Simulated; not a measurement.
# LuH3: further runs on the relaxed cell, part 3 of 4

The task, for LuH3: relax it again with other functionals.

DFT PBE, scalar-relativistic, plane waves, PAW. The steps go on from the part before. Steps at another level of theory say so in their titles or inputs.

### Step 4. Relaxing with LDA

Input file input.yaml:

```yaml
crystal:
  lattice:
    - [0.0, 2.5035825193, 2.5035825193]
    - [2.5035825193, 0.0, 2.5035825193]
    - [2.5035825193, 2.5035825193, 0.0]
  atoms:
    - { symbol: Lu, position: [0.0, 0.0, 0.0] }
    - { symbol: H, position: [0.75, 0.75, 0.75] }
    - { symbol: H, position: [0.25, 0.25, 0.25] }
    - { symbol: H, position: [0.5, 0.5, 0.5] }
basis:
  ecutwfc: 420
kpoints:
  mp_grid: { grid: [14, 14, 14] }
hamiltonian:
  xc: lda
scf:
  occupations: { method: gaussian, width: 0.1 }
output:
  forces: true
  stress: true
  eigenvalues: true
relax:
  adjacent_minimum: "off"
  f_tol: 0.005
  max_steps: 50
  cell: { stress_tol: 0.05 }
```

Run with:

```console
$ dft run input.yaml --threads 1 --pin off --max-ram 2560MiB --backend cpu --events-out ev --progress --plain --runs-dir out
```

Output:

```text
Warning: RAYON_NUM_THREADS=1 ignored (pool sized by the plan → 1); use --threads N
Engine: dft, x86_64-unknown-linux-gnu
Pseudopotentials: kind: paw
Pseudopotential: Lu, paw, valence charge 25, recommended cutoff 420 eV (normal), Lu.paw
Pseudopotential: H, paw, valence charge 1, recommended cutoff 420 eV (normal), H.paw
Functional definition: SPW92
  exchange = slater_x
  correlation = pw_c
Crystal: 4 atoms, lattice volume = 31.385 Å³
Basis set: ecut = 420 eV, 609 PW (Γ)
Bands: 18, of which v1, the nominal top of the filled ones, is band 14 counted from 1 (13 counted from 0)
Symmetry: 48 space group operations
Space group: Fm-3m (ITA 225), of the structure as read, at distance tolerance 3.2e-5 Å
k-points: 104 of 2744
Non-local potential: Lu, projectors of the file, l = 0: 3, l = 1: 2, l = 2: 2, l = 3: 3
Non-local potential: H, projectors of the file, l = 0: 2, l = 1: 1
PAW form: soft (Blöchl's): semilocal exchange-correlation on the pseudo side does not see the compensation charge
PAW frozen core: Lu, regenerated for the run's functional, and the local potential with it (the file was generated under x = pbe(κ = 0.804, μ = 0.2195149727645171), c = pbe(β = 0.06672455060314922))
PAW one-centre angular grid: Lu, 590 points (default); XC on 64 Gauss nodes
PAW one-centre angular grid: H, 110 points (default); XC on 64 Gauss nodes
Initial density: superposition of atomic densities (neutral atoms: chi_scale 0, normalization atom), corrected by the library's trained network
Initial wavefunctions: pseudopotential atomic-orbital guess
Functional: x = slater, c = lda
SCF iter   1: F=—  HF=-14542.221847 eV  |F-HF|=—  |Δ(HF+E_count)|=         —  Δρ=1.55e-2  dr2=6.31e-2  ethr=1.77e-3  ⟨swp⟩=5.2  Hψ=10561  notcnv=0
preconditioner: auto → Kerker (q_TF=auto, 2.677 Å⁻¹)  [metal: Δε(μ)=0.048 eV  Ē_g=14.037 eV  σ=0.100 eV  W_gap=0.26  n_scr=14 (ndim 8)  ℏωp=33.8 eV  f_vac=0.000  D(μ)=0.51/eV (n_scr^D=0)]
SCF iter   2: F=—  HF=-14542.204768 eV  |F-HF|=—  |Δ(HF+E_count)|=   1.71e-2  Δρ=8.16e-3  dr2=1.80e-2  ethr=2.25e-4  ⟨swp⟩=2.3  Hψ=4379  notcnv=0
SCF iter   3: F=—  HF=-14542.204493 eV  |F-HF|=—  |Δ(HF+E_count)|=   2.75e-4  Δρ=3.89e-3  dr2=3.81e-3  ethr=6.44e-5  ⟨swp⟩=2.9  Hψ=4390  notcnv=0
SCF iter   4: F=—  HF=-14542.198121 eV  |F-HF|=—  |Δ(HF+E_count)|=   6.37e-3  Δρ=1.06e-3  dr2=1.40e-4  ethr=1.36e-5  ⟨swp⟩=3.2  Hψ=4967  notcnv=0
SCF iter   5: F=—  HF=-14542.198191 eV  |F-HF|=—  |Δ(HF+E_count)|=   7.02e-5  Δρ=2.57e-4  dr2=1.61e-5  ethr=4.98e-7  ⟨swp⟩=2.7  Hψ=3578  notcnv=0
SCF iter   6: F=—  HF=-14542.198187 eV  |F-HF|=—  |Δ(HF+E_count)|=   4.56e-6  Δρ=3.82e-5  dr2=3.83e-7  ethr=5.75e-8  ⟨swp⟩=2.3  Hψ=3356  notcnv=0
SCF iter   7: F=—  HF=-14542.198187 eV  |F-HF|=—  |Δ(HF+E_count)|=   5.86e-7  Δρ=1.56e-5  dr2=8.36e-8  ethr=3.57e-10  ⟨swp⟩=9.5  Hψ=12533  notcnv=0
SCF iter   8: F=-14542.198187 eV  HF=-14542.198187 eV  |F-HF|=5.82e-9  |Δ(HF+E_count)|=   1.91e-7  Δρ=3.87e-6  dr2=3.94e-9  ethr=2.98e-10  ⟨swp⟩=6.8  Hψ=9917  notcnv=0
SCF 1 converged in 8 iterations: F = -14542.198187 eV  dr2 = 3.94e-9
relax step   1: F+E_penalty+E_count = -14542.19818705 eV  Δ(F+E_penalty+E_count) = +0.000e0 eV  max|allowed force component| = 6.144e-19 eV/Å  Δτ_max = 0.0000 Å  P = -7.605 GPa  Ω = 31.385 Å³  (8 SCF iters, dr2 threshold 1.00e-7 eV, accepted)
Crystal: 4 atoms, lattice volume = 27.047 Å³
Basis set: ecut = 420 eV, 531 PW (Γ)
Initial density: handed on by an earlier stage of this run
Initial wavefunctions: those handed on with the density
iter 1 solved again at ethr=2.37e-4 eV; its pass at ethr=3.10e-3 eV (dr2=6.65e-2 eV) is discarded
SCF iter   1: F=—  HF=-14542.218663 eV  |F-HF|=—  |Δ(HF+E_count)|=         —  Δρ=1.84e-2  dr2=6.68e-2  ethr=2.37e-4  ⟨swp⟩=1.6  Hψ=15590  notcnv=0
preconditioner: auto → Kerker (q_TF=auto, 2.744 Å⁻¹)  [metal: Δε(μ)=0.088 eV  Ē_g=14.112 eV  σ=0.100 eV  W_gap=0.46  n_scr=14 (ndim 8)  ℏωp=36.4 eV  f_vac=0.000  D(μ)=0.39/eV (n_scr^D=0)]
SCF iter   2: F=—  HF=-14542.201494 eV  |F-HF|=—  |Δ(HF+E_count)|=   1.72e-2  Δρ=7.09e-3  dr2=1.08e-2  ethr=2.37e-4  ⟨swp⟩=3.9  Hψ=5135  notcnv=0
SCF iter   3: F=—  HF=-14542.194723 eV  |F-HF|=—  |Δ(HF+E_count)|=   6.77e-3  Δρ=6.13e-3  dr2=8.44e-3  ethr=3.84e-5  ⟨swp⟩=3.0  Hψ=5084  notcnv=0
SCF iter   4: F=—  HF=-14542.191485 eV  |F-HF|=—  |Δ(HF+E_count)|=   3.24e-3  Δρ=1.38e-3  dr2=2.96e-4  ethr=3.02e-5  ⟨swp⟩=2.7  Hψ=3757  notcnv=0
SCF iter   5: F=—  HF=-14542.191594 eV  |F-HF|=—  |Δ(HF+E_count)|=   1.09e-4  Δρ=9.26e-4  dr2=1.04e-4  ethr=1.06e-6  ⟨swp⟩=3.0  Hψ=4296  notcnv=0
SCF iter   6: F=—  HF=-14542.191719 eV  |F-HF|=—  |Δ(HF+E_count)|=   1.25e-4  Δρ=2.29e-4  dr2=8.05e-6  ethr=3.73e-7  ⟨swp⟩=2.4  Hψ=2962  notcnv=0
SCF iter   7: F=—  HF=-14542.191729 eV  |F-HF|=—  |Δ(HF+E_count)|=   1.01e-5  Δρ=6.13e-5  dr2=4.46e-7  ethr=2.88e-8  ⟨swp⟩=3.3  Hψ=4357  notcnv=0
SCF iter   8: F=-14542.191730 eV  HF=-14542.191730 eV  |F-HF|=3.59e-9  |Δ(HF+E_count)|=   1.87e-7  Δρ=6.79e-6  dr2=8.02e-9  ethr=1.43e-9  ⟨swp⟩=8.2  Hψ=11181  notcnv=0
SCF 2 converged in 8 iterations: F = -14542.191730 eV  dr2 = 8.02e-9
relax step   2: F+E_penalty+E_count = -14542.19172955 eV  Δ(F+E_penalty+E_count) = +6.458e-3 eV  max|allowed force component| = 2.349e-18 eV/Å  Δτ_max = 0.0000 Å  P = +10.702 GPa  Ω = 27.047 Å³  energy of the carried Pulay correction = +6.203e-3 eV  (8 SCF iters, dr2 threshold 4.00e-7 eV, rejected (line search))
Crystal: 4 atoms, lattice volume = 29.425 Å³
Basis set: ecut = 420 eV, 561 PW (Γ)
iter 1 solved again at ethr=1.02e-4 eV; its pass at ethr=3.10e-3 eV (dr2=2.87e-2 eV) is discarded
SCF iter   1: F=—  HF=-14542.266358 eV  |F-HF|=—  |Δ(HF+E_count)|=         —  Δρ=1.11e-2  dr2=2.81e-2  ethr=1.02e-4  ⟨swp⟩=2.0  Hψ=15096  notcnv=0
preconditioner: auto → Kerker (q_TF=auto, 2.706 Å⁻¹)  [metal: Δε(μ)=0.069 eV  Ē_g=14.299 eV  σ=0.100 eV  W_gap=0.37  n_scr=14 (ndim 8)  ℏωp=34.9 eV  f_vac=0.000  D(μ)=0.45/eV (n_scr^D=0)]
SCF iter   2: F=—  HF=-14542.259069 eV  |F-HF|=—  |Δ(HF+E_count)|=   7.29e-3  Δρ=4.29e-3  dr2=4.70e-3  ethr=1.00e-4  ⟨swp⟩=3.8  Hψ=4667  notcnv=0
SCF iter   3: F=—  HF=-14542.256352 eV  |F-HF|=—  |Δ(HF+E_count)|=   2.72e-3  Δρ=3.53e-3  dr2=3.31e-3  ethr=1.68e-5  ⟨swp⟩=3.0  Hψ=4857  notcnv=0
SCF iter   4: F=—  HF=-14542.255048 eV  |F-HF|=—  |Δ(HF+E_count)|=   1.30e-3  Δρ=8.07e-4  dr2=1.17e-4  ethr=1.18e-5  ⟨swp⟩=2.1  Hψ=3391  notcnv=0
SCF iter   5: F=—  HF=-14542.255115 eV  |F-HF|=—  |Δ(HF+E_count)|=   6.76e-5  Δρ=3.72e-4  dr2=1.93e-5  ethr=4.19e-7  ⟨swp⟩=3.0  Hψ=3553  notcnv=0
SCF iter   6: F=—  HF=-14542.255148 eV  |F-HF|=—  |Δ(HF+E_count)|=   3.23e-5  Δρ=9.07e-5  dr2=1.57e-6  ethr=6.89e-8  ⟨swp⟩=2.4  Hψ=3356  notcnv=0
SCF iter   7: F=—  HF=-14542.255149 eV  |F-HF|=—  |Δ(HF+E_count)|=   1.76e-6  Δρ=1.61e-5  dr2=4.86e-8  ethr=5.59e-9  ⟨swp⟩=3.0  Hψ=3717  notcnv=0
SCF iter   8: F=—  HF=-14542.255149 eV  |F-HF|=—  |Δ(HF+E_count)|=   4.35e-9  Δρ=2.04e-6  dr2=7.50e-10  ethr=1.74e-10  ⟨swp⟩=2.6  Hψ=3405  notcnv=0
SCF iter   9: F=-14542.255149 eV  HF=-14542.255149 eV  |F-HF|=7.28e-12  |Δ(HF+E_count)|=  1.95e-10  Δρ=4.70e-7  dr2=3.88e-11  ethr=1.00e-12  ⟨swp⟩=6.5  Hψ=13427  notcnv=0
SCF 3 converged in 9 iterations: F = -14542.255149 eV  dr2 = 3.88e-11
relax step   3: F+E_penalty+E_count = -14542.25514941 eV  Δ(F+E_penalty+E_count) = -5.696e-2 eV  max|allowed force component| = 2.548e-18 eV/Å  Δτ_max = 0.0000 Å  P = -0.915 GPa  Ω = 29.425 Å³  energy of the carried Pulay correction = +2.693e-3 eV  (9 SCF iters, accepted)
Crystal: 4 atoms, lattice volume = 29.175 Å³
Basis set: ecut = 420 eV, 537 PW (Γ)
iter 1 solved again at ethr=8.79e-7 eV; its pass at ethr=3.10e-3 eV (dr2=2.46e-4 eV) is discarded
SCF iter   1: F=—  HF=-14542.256240 eV  |F-HF|=—  |Δ(HF+E_count)|=         —  Δρ=1.04e-3  dr2=2.35e-4  ethr=8.79e-7  ⟨swp⟩=3.0  Hψ=12855  notcnv=0
preconditioner: auto → Kerker (q_TF=auto, 2.710 Å⁻¹)  [metal: Δε(μ)=0.057 eV  Ē_g=14.139 eV  σ=0.100 eV  W_gap=0.31  n_scr=14 (ndim 8)  ℏωp=35.1 eV  f_vac=0.000  D(μ)=0.46/eV (n_scr^D=0)]
SCF iter   2: F=—  HF=-14542.256176 eV  |F-HF|=—  |Δ(HF+E_count)|=   6.39e-5  Δρ=4.11e-4  dr2=4.18e-5  ethr=8.39e-7  ⟨swp⟩=3.0  Hψ=3872  notcnv=0
SCF iter   3: F=—  HF=-14542.256155 eV  |F-HF|=—  |Δ(HF+E_count)|=   2.15e-5  Δρ=3.28e-4  dr2=2.74e-5  ethr=1.49e-7  ⟨swp⟩=3.0  Hψ=4145  notcnv=0
SCF iter   4: F=—  HF=-14542.256143 eV  |F-HF|=—  |Δ(HF+E_count)|=   1.11e-5  Δρ=8.01e-5  dr2=1.13e-6  ethr=9.77e-8  ⟨swp⟩=2.1  Hψ=3466  notcnv=0
SCF iter   5: F=—  HF=-14542.256144 eV  |F-HF|=—  |Δ(HF+E_count)|=   6.21e-7  Δρ=5.27e-5  dr2=4.27e-7  ethr=1.43e-9  ⟨swp⟩=9.7  Hψ=12493  notcnv=0
SCF iter   6: F=-14542.256144 eV  HF=-14542.256144 eV  |F-HF|=7.08e-9  |Δ(HF+E_count)|=   2.43e-7  Δρ=7.68e-6  dr2=1.24e-8  ethr=1.43e-9  ⟨swp⟩=5.8  Hψ=8591  notcnv=0
SCF 4 converged in 6 iterations: F = -14542.256144 eV  dr2 = 1.24e-8
relax step   4: F+E_penalty+E_count = -14542.25614428 eV  Δ(F+E_penalty+E_count) = -9.949e-4 eV  max|allowed force component| = 3.216e-18 eV/Å  Δτ_max = 0.0000 Å  P = +0.098 GPa  Ω = 29.175 Å³  energy of the carried Pulay correction = +3.048e-3 eV  (6 SCF iters, dr2 threshold 4.00e-7 eV, accepted)
Crystal: 4 atoms, lattice volume = 29.199 Å³
iter 1 solved again at ethr=7.37e-9 eV; its pass at ethr=3.10e-3 eV (dr2=2.06e-6 eV) is discarded
SCF iter   1: F=—  HF=-14542.256119 eV  |F-HF|=—  |Δ(HF+E_count)|=         —  Δρ=9.36e-5  dr2=1.94e-6  ethr=7.37e-9  ⟨swp⟩=3.0  Hψ=12825  notcnv=0
preconditioner: auto → Kerker (q_TF=auto, 2.709 Å⁻¹)  [metal: Δε(μ)=0.058 eV  Ē_g=14.154 eV  σ=0.100 eV  W_gap=0.31  n_scr=14 (ndim 8)  ℏωp=35.0 eV  f_vac=0.000  D(μ)=0.46/eV (n_scr^D=0)]
SCF iter   2: F=—  HF=-14542.256118 eV  |F-HF|=—  |Δ(HF+E_count)|=   5.41e-7  Δρ=3.55e-5  dr2=3.01e-7  ethr=6.93e-9  ⟨swp⟩=2.4  Hψ=3697  notcnv=0
SCF iter   3: F=—  HF=-14542.256118 eV  |F-HF|=—  |Δ(HF+E_count)|=   1.85e-7  Δρ=2.81e-5  dr2=2.07e-7  ethr=1.07e-9  ⟨swp⟩=3.0  Hψ=4123  notcnv=0
SCF iter   4: F=-14542.256118 eV  HF=-14542.256118 eV  |F-HF|=2.46e-9  |Δ(HF+E_count)|=   6.20e-8  Δρ=6.58e-6  dr2=9.84e-9  ethr=8.61e-11  ⟨swp⟩=6.6  Hψ=12786  notcnv=0
SCF 5 converged in 4 iterations: F = -14542.256118 eV  dr2 = 9.84e-9
relax step   5: F+E_penalty+E_count = -14542.25611821 eV  Δ(F+E_penalty+E_count) = +2.606e-5 eV  max|allowed force component| = 3.253e-18 eV/Å  Δτ_max = 0.0000 Å  P = +0.002 GPa  Ω = 29.199 Å³  energy of the carried Pulay correction = +3.015e-3 eV  (4 SCF iters, dr2 threshold 2.41e-8 eV, accepted)
Initial wavefunctions: pseudopotential atomic-orbital guess (no wavefunctions were taken with the density)
iter 1 solved again at ethr=1.55e-8 eV; its pass at ethr=3.10e-3 eV (dr2=4.34e-6 eV) is discarded
SCF iter   1: F=—  HF=-14542.253501 eV  |F-HF|=—  |Δ(HF+E_count)|=         —  Δρ=2.24e-4  dr2=1.64e-6  ethr=1.55e-8  ⟨swp⟩=5.4  Hψ=19571  notcnv=0
preconditioner: auto → Kerker (q_TF=auto, 2.709 Å⁻¹)  [metal: Δε(μ)=0.058 eV  Ē_g=14.152 eV  σ=0.100 eV  W_gap=0.31  n_scr=14 (ndim 8)  ℏωp=35.0 eV  f_vac=0.000  D(μ)=0.46/eV (n_scr^D=0)]
SCF iter   2: F=—  HF=-14542.253504 eV  |F-HF|=—  |Δ(HF+E_count)|=   2.43e-6  Δρ=1.29e-4  dr2=9.33e-7  ethr=5.85e-9  ⟨swp⟩=3.1  Hψ=4449  notcnv=0
SCF iter   3: F=—  HF=-14542.253504 eV  |F-HF|=—  |Δ(HF+E_count)|=   2.64e-7  Δρ=7.35e-5  dr2=1.84e-7  ethr=3.33e-9  ⟨swp⟩=3.0  Hψ=4431  notcnv=0
SCF iter   4: F=—  HF=-14542.253504 eV  |F-HF|=—  |Δ(HF+E_count)|=   1.80e-7  Δρ=1.72e-5  dr2=1.18e-8  ethr=6.57e-10  ⟨swp⟩=2.0  Hψ=2835  notcnv=0
SCF iter   5: F=—  HF=-14542.253504 eV  |F-HF|=—  |Δ(HF+E_count)|=   1.26e-8  Δρ=2.90e-6  dr2=2.92e-10  ethr=4.21e-11  ⟨swp⟩=2.3  Hψ=3426  notcnv=0
SCF iter   6: F=-14542.253504 eV  HF=-14542.253504 eV  |F-HF|=3.64e-12  |Δ(HF+E_count)|=  4.07e-10  Δρ=6.17e-7  dr2=2.21e-11  ethr=1.00e-12  ⟨swp⟩=7.2  Hψ=10637  notcnv=0
SCF 6 converged in 6 iterations: F = -14542.253504 eV  dr2 = 2.21e-11
relax step   6: F+E_penalty+E_count = -14542.25350398 eV  Δ(F+E_penalty+E_count) = +2.614e-3 eV  max|allowed force component| = 3.289e-18 eV/Å  Δτ_max = 0.0000 Å  P = -0.055 GPa  Ω = 29.199 Å³  stress off target by 5.48e-2 GPa  SCF on the basis re-selected at this cell (its energy is not comparable with the rows above)  (6 SCF iters)
basis re-selected at this cell: Δ(F+E_penalty+E_count) = +2.614e-3 eV, ΔP = -0.057 GPa vs the last step (what re-selecting the basis moved, of the pressure what is left beyond the Pulay correction that the steps carried, after the strain that the cell walked since its last selection, with what the two solves' SCF thresholds leave and, on support functions, any second-order correction that the steps lacked; it is no measure of the basis error at this ecutwfc). This SCF's stress stands 5.48e-2 GPa from its target on what of the cell is left free (relax.cell.stress_tol is 5.00e-2 GPa) and its largest allowed force component is 3.29e-18 eV/Å (relax.f_tol is 5.00e-3 eV/Å): not within both, so this SCF does not close the relaxation
Crystal: 4 atoms, lattice volume = 29.185 Å³
iter 1 solved again at ethr=2.56e-9 eV; its pass at ethr=3.10e-3 eV (dr2=7.16e-7 eV) is discarded
SCF iter   1: F=—  HF=-14542.253527 eV  |F-HF|=—  |Δ(HF+E_count)|=         —  Δρ=5.60e-5  dr2=6.88e-7  ethr=2.56e-9  ⟨swp⟩=3.0  Hψ=12718  notcnv=0
preconditioner: auto → Kerker (q_TF=auto, 2.710 Å⁻¹)  [metal: Δε(μ)=0.058 eV  Ē_g=14.152 eV  σ=0.100 eV  W_gap=0.31  n_scr=14 (ndim 8)  ℏωp=35.0 eV  f_vac=0.000  D(μ)=0.46/eV (n_scr^D=0)]
SCF iter   2: F=—  HF=-14542.253527 eV  |F-HF|=—  |Δ(HF+E_count)|=   1.83e-7  Δρ=2.19e-5  dr2=1.18e-7  ethr=2.46e-9  ⟨swp⟩=2.9  Hψ=4070  notcnv=0
SCF iter   3: F=—  HF=-14542.253527 eV  |F-HF|=—  |Δ(HF+E_count)|=   6.60e-8  Δρ=1.79e-5  dr2=8.16e-8  ethr=4.21e-10  ⟨swp⟩=3.0  Hψ=4106  notcnv=0
SCF iter   4: F=-14542.253527 eV  HF=-14542.253527 eV  |F-HF|=2.02e-9  |Δ(HF+E_count)|=   3.24e-8  Δρ=3.95e-6  dr2=2.93e-9  ethr=2.69e-11  ⟨swp⟩=5.3  Hψ=11411  notcnv=0
SCF 7 converged in 4 iterations: F = -14542.253527 eV  dr2 = 2.93e-9
relax step   7: F+E_penalty+E_count = -14542.25352663 eV  Δ(F+E_penalty+E_count) = -2.265e-5 eV  max|allowed force component| = 3.903e-18 eV/Å  Δτ_max = 0.0000 Å  P = +0.000 GPa  Ω = 29.185 Å³  energy of the carried Pulay correction = +2.038e-5 eV  (4 SCF iters, dr2 threshold 7.52e-9 eV, accepted)
iter 1 solved again at ethr=1.01e-8 eV; its pass at ethr=3.10e-3 eV (dr2=2.82e-6 eV) is discarded
SCF iter   1: F=—  HF=-14542.253478 eV  |F-HF|=—  |Δ(HF+E_count)|=         —  Δρ=6.07e-6  dr2=3.72e-9  ethr=1.01e-8  ⟨swp⟩=5.6  Hψ=19857  notcnv=0
preconditioner: auto → Kerker (q_TF=auto, 2.710 Å⁻¹)  [metal: Δε(μ)=0.058 eV  Ē_g=14.153 eV  σ=0.100 eV  W_gap=0.31  n_scr=14 (ndim 8)  ℏωp=35.0 eV  f_vac=0.000  D(μ)=0.46/eV (n_scr^D=0)]
SCF iter   2: F=—  HF=-14542.253479 eV  |F-HF|=—  |Δ(HF+E_count)|=   1.71e-6  Δρ=3.88e-6  dr2=1.94e-9  ethr=1.33e-11  ⟨swp⟩=3.6  Hψ=4708  notcnv=0
SCF iter   3: F=—  HF=-14542.253479 eV  |F-HF|=—  |Δ(HF+E_count)|=  8.04e-10  Δρ=8.32e-7  dr2=6.73e-11  ethr=6.94e-12  ⟨swp⟩=2.2  Hψ=3326  notcnv=0
SCF iter   4: F=-14542.253479 eV  HF=-14542.253479 eV  |F-HF|=2.36e-11  |Δ(HF+E_count)|=  1.40e-10  Δρ=3.25e-7  dr2=1.81e-11  ethr=1.00e-12  ⟨swp⟩=9.1  Hψ=11573  notcnv=0
SCF 8 converged in 4 iterations: F = -14542.253479 eV  dr2 = 1.81e-11
relax step   8: F+E_penalty+E_count = -14542.25347941 eV  Δ(F+E_penalty+E_count) = +4.723e-5 eV  max|allowed force component| = 3.722e-18 eV/Å  Δτ_max = 0.0000 Å  P = -0.000 GPa  Ω = 29.185 Å³  stress off target by 9.43e-5 GPa  SCF on the basis re-selected at this cell (its energy is not comparable with the rows above)  (4 SCF iters)
basis re-selected at this cell: Δ(F+E_penalty+E_count) = +4.723e-5 eV, ΔP = -0.000 GPa vs the last step (what re-selecting the basis moved, of the pressure what is left beyond the Pulay correction that the steps carried, after the strain that the cell walked since its last selection, with what the two solves' SCF thresholds leave and, on support functions, any second-order correction that the steps lacked; it is no measure of the basis error at this ecutwfc). This SCF's stress stands 9.43e-5 GPa from its target on what of the cell is left free (relax.cell.stress_tol is 5.00e-2 GPa) and its largest allowed force component is 3.72e-18 eV/Å (relax.f_tol is 5.00e-3 eV/Å): within both
SCF converged after 4 iterations
Free energy (F): -14542.253479 eV
Harris-Foulkes:  -14542.253479 eV  (|F-HF|=2.36e-11)
Internal energy: -14542.251169 eV  (E = F + TS)
E sigma→0 (E₀):  -14542.252324 eV
Entropy (-TS):   -0.002311 eV (-0.578 meV/atom)
Fermi energy:    16.074718 eV
--- Per-component energies (eV) ---
  E_band       = 50.256154
  E_kinetic    = 466.114936
  E_local      = -6485.683587  (includes V_loc(G=0)·N_el)
  E_nonlocal   = 589.939479
  E_hartree    = 2716.914052
  E_xc         = -246.617763
  E_vxc        = -297.372999  (∫ρ·V_xc dr)
  E_paw        = -7137.269824  (= ΣΔE_a)
  E_vpaw       = 343.433457  (= ΣTr[D̂ρ^β])
  E_aug_tail   = -0.003383  (compensation charges beyond the density's cutoff)
  E_ewald      = -4447.963712
  E_core_change = 2.318635  (= ΣΔE_core)
  E_smearing   = -0.002311  (= −TS)
  E_closure    = -0.000000  (closes the sum)
  Σ components = -14542.253479   (vs F -14542.253479, Δ=0.00e0)
--- Forces (eV/Å), atoms counted from 1 ---
  atom   1  Lu     0.00000000     0.00000000     0.00000000
  atom   2  H     -0.00000000    -0.00000000    -0.00000000
  atom   3  H      0.00000000     0.00000000     0.00000000
  atom   4  H      0.00000000     0.00000000     0.00000000
  max |Σ_I F_I| component: 2.17e-19 eV/Å
--- Stress (GPa, compression-positive) ---
       -0.000094      -0.000000      -0.000000
       -0.000000      -0.000094      -0.000000
       -0.000000      -0.000000      -0.000094
  P = ⅓ Tr σ = -0.0001 GPa (-0.001 kbar)
--- Band table (eV; the first three rows and the last of 104) ---
  k-point 0: bands = ["-40.9861", "-11.4964", "-11.4964", "-11.4964", "4.0534", "9.7678", "10.1395", "10.1395", "10.1395", "10.2394", "10.2394", "10.2394", "14.7387", "16.1524", "16.1524", "16.1524", "17.5748", "19.1479"]
  k-point 1: bands = ["-40.9844", "-11.5304", "-11.5002", "-11.5002", "4.1914", "9.7636", "10.1334", "10.1424", "10.1424", "10.2341", "10.2341", "10.2396", "13.9816", "16.2251", "16.2251", "16.9884", "17.4470", "19.0201"]
  k-point 2: bands = ["-40.9797", "-11.6243", "-11.5107", "-11.5107", "4.5901", "9.7516", "10.1161", "10.1504", "10.1504", "10.2201", "10.2201", "10.2400", "12.9443", "16.3929", "16.3929", "16.7423", "18.7237", "18.7756"]
  k-point 103: bands = ["-40.9405", "-11.9498", "-11.8608", "-11.7131", "9.5065", "9.6012", "9.7213", "10.1378", "10.1552", "10.1569", "10.2004", "10.3170", "10.3874", "10.5846", "16.3804", "21.3762", "21.6235", "21.6425"]
--- Relaxed structure (6 steps of the walk, 5 accepted, 2 SCFs on fresh bases) ---
  F+E_penalty+E_count = -14542.25347941 eV   max|allowed force component| = 3.722e-18 eV/Å   (the final SCF, on the basis selected at the relaxed cell)
  cell:  # Å, volume = 29.1855 Å³
    - [1.950572106857147e-34, 2.443687065810838, 2.443687065810838]
    - [2.443687065810838, 3.980759349269317e-36, 2.443687065810838]
    - [2.443687065810838, 2.443687065810838, 5.987062138652318e-34]
  atoms:
    - { symbol: Lu, position: [1.546095388870443e-34, -1.40535480875536e-34, -9.830205780676866e-35] }
    - { symbol: H, position: [0.7499999999999999, 0.7500000000000001, 0.75] }
    - { symbol: H, position: [0.25, 0.25, 0.25] }
    - { symbol: H, position: [0.5, 0.5, 0.5] }
```

Wall time 16 s (1 thread of Intel Xeon 6975P-C (Granite Rapids), shared host); peak memory 0.38 GiB.

The steps of the relaxation:

| step | E - E(step 1) (eV/cell) | largest force component (eV/Å) | pressure (GPa) | volume (Å³) |
| --- | --- | --- | --- | --- |
| 1 | 0.0000 | 0.0000 | -7.60 | 31.38 |
| 2 | 0.0065 | 0.0000 | 10.70 | 27.05 |
| 3 | -0.0570 | 0.0000 | -0.91 | 29.42 |
| 4 | -0.0580 | 0.0000 | 0.10 | 29.18 |
| 5 | -0.0579 | 0.0000 | 0.00 | 29.20 |
| 6 | -0.0553 | 0.0000 | -0.05 | 29.20 |
| 7 | -0.0553 | 0.0000 | 0.00 | 29.19 |
| 8 | -0.0553 | 0.0000 | 0.00 | 29.19 |

Step 1 is the start. Steps 6, 8 each repeat the geometry before them on a plane-wave basis chosen anew, so the energy can jump there without any move. Step 2 was tried and not accepted.

Lengths and angles in the start's conventional setting:

|  | before | after | change |
| --- | --- | --- | --- |
| a (Å) | 5.007 | 4.887 | -2.4 % |
| b (Å) | 5.007 | 4.887 | -2.4 % |
| c (Å) | 5.007 | 4.887 | -2.4 % |
| volume (Å³/atom) | 7.85 | 7.30 | -7.0 % |
| shortest distance (Å) | 2.168 | 2.116 | -2.4 % |
| space group (0.01 Å) | Fm-3m | Fm-3m | same |

The run keeps the 48 symmetry operations of the start, so it could not have lowered the symmetry.

(Continued in part 4 of 4.)
